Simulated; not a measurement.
# RaGe3 (TiAl3 type): other levels of theory at one geometry

An exercise on one series of results from a longer session: the logs are not shown, and one member is left open.

Computed with an electronic-structure code (DFT at several levels, plane waves, PAW, unless a step's input says otherwise).

## The starting structure

Symmetry: I4/mmm, No. 139, tetragonal system. The conventional cell has a = 4.831 Å, b = 4.831 Å, c = 9.242 Å, α = 90.00°, β = 90.00°, γ = 90.00°. Ra (site symmetry 4/mmm) has 12 Ge at 3.34 to 3.42 Å as nearest neighbours. Ge (site symmetry 4/mmm) is surrounded by 8 Ge at 3.34 Å and 4 Ra at 3.42 Å. Ge (site symmetry -4m2) has 4 Ra at 3.34 Å and 8 Ge at 3.34 to 3.42 Å as nearest neighbours.

As a file:

```cif
data_structure
_symmetry_space_group_name_H-M 'P 1'
_symmetry_Int_Tables_number 1
_cell_length_a 5.7468
_cell_length_b 5.7468
_cell_length_c 5.7468
_cell_angle_alpha 130.285
_cell_angle_beta 130.285
_cell_angle_gamma 72.951
_cell_volume 107.87
loop_
_atom_site_label
_atom_site_type_symbol
_atom_site_fract_x
_atom_site_fract_y
_atom_site_fract_z
_atom_site_occupancy
Ra1 Ra 0.00000 0.00000 0.00000 1
Ge1 Ge 0.50000 0.50000 0.00000 1
Ge2 Ge 0.75000 0.25000 0.50000 1
Ge3 Ge 0.25000 0.75000 0.50000 1
```

An earlier run at PBE left this cell at 26.967 Å³/atom and 0.00 GPa (10×10×10 mesh), a metal on this mesh.

Levels to run: PBE+SOC; r²SCAN; PBEsol; LDA. Hardware: 2 threads of Arm Neoverse V1, shared host.

Set-up of the first run:

The input, input.yaml:

```yaml
crystal:
  lattice:
    - [-2.4157270588, 2.4157270588, 4.6210626965]
    - [2.4157270588, -2.4157270588, 4.6210626965]
    - [2.4157270588, 2.4157270588, -4.6210626965]
  atoms:
    - { symbol: Ra, position: [0.0, 0.0, 0.0] }
    - { symbol: Ge, position: [0.5, 0.5, 0.0] }
    - { symbol: Ge, position: [0.75, 0.25, 0.5] }
    - { symbol: Ge, position: [0.25, 0.75, 0.5] }
basis:
  ecutwfc: 600
  ecutrho_ratio: 5
kpoints:
  mp_grid: { grid: [10, 10, 10] }
hamiltonian:
  xc: pbe
scf:
  occupations: { method: gaussian, width: 0.05 }
output:
  forces: true
  stress: true
  eigenvalues: true
  populations: true
  dos: { projected: true, de: 0.02 }
  write_density: true
  write_potential: true
  elf: true
  volumetric_format: npy
magnetization:
  noncollinear: true
  spin_orbit: true
```

Started as:

```
dft run input.yaml --threads 2 --pin off --max-ram 3072MiB --backend cpu --events-out ev --progress --plain --runs-dir out
```

Steps of the session up to this table: PBE+SOC; r²SCAN; PBEsol; LDA.

One table of the session follows, with a row left open; its other results are not shown here.

```
  level  pressure (GPa)
    PBE             0.0
    LDA            -3.8
 PBEsol               ?
PBE+SOC            -0.2
 r²SCAN            -0.2
```

**Question.** Estimate the row for PBEsol.

As computed: pressure (GPa): -2.6. In the column «pressure (GPa)» it lies between LDA (-3.8) and PBE+SOC (-0.2).

The pressure runs from -3.8 GPa (LDA) to 0.0 GPa (PBE); a negative pressure means that level wants a smaller cell, a positive one a larger cell. Total energies of different levels have different zeros and can't be compared.

Wall-clock times with 4 atoms in the input: LDA single point, 28 s; PBEsol single point, 29 s; r2SCAN single point, 55 s; PBE single point, 1.7 min; PBE single point with spin-orbit coupling, 4.9 min. They ran on 2 threads of Arm Neoverse V1. The times give a sense of scale, and aren't a controlled comparison. The machines were shared, and the program was a development build.
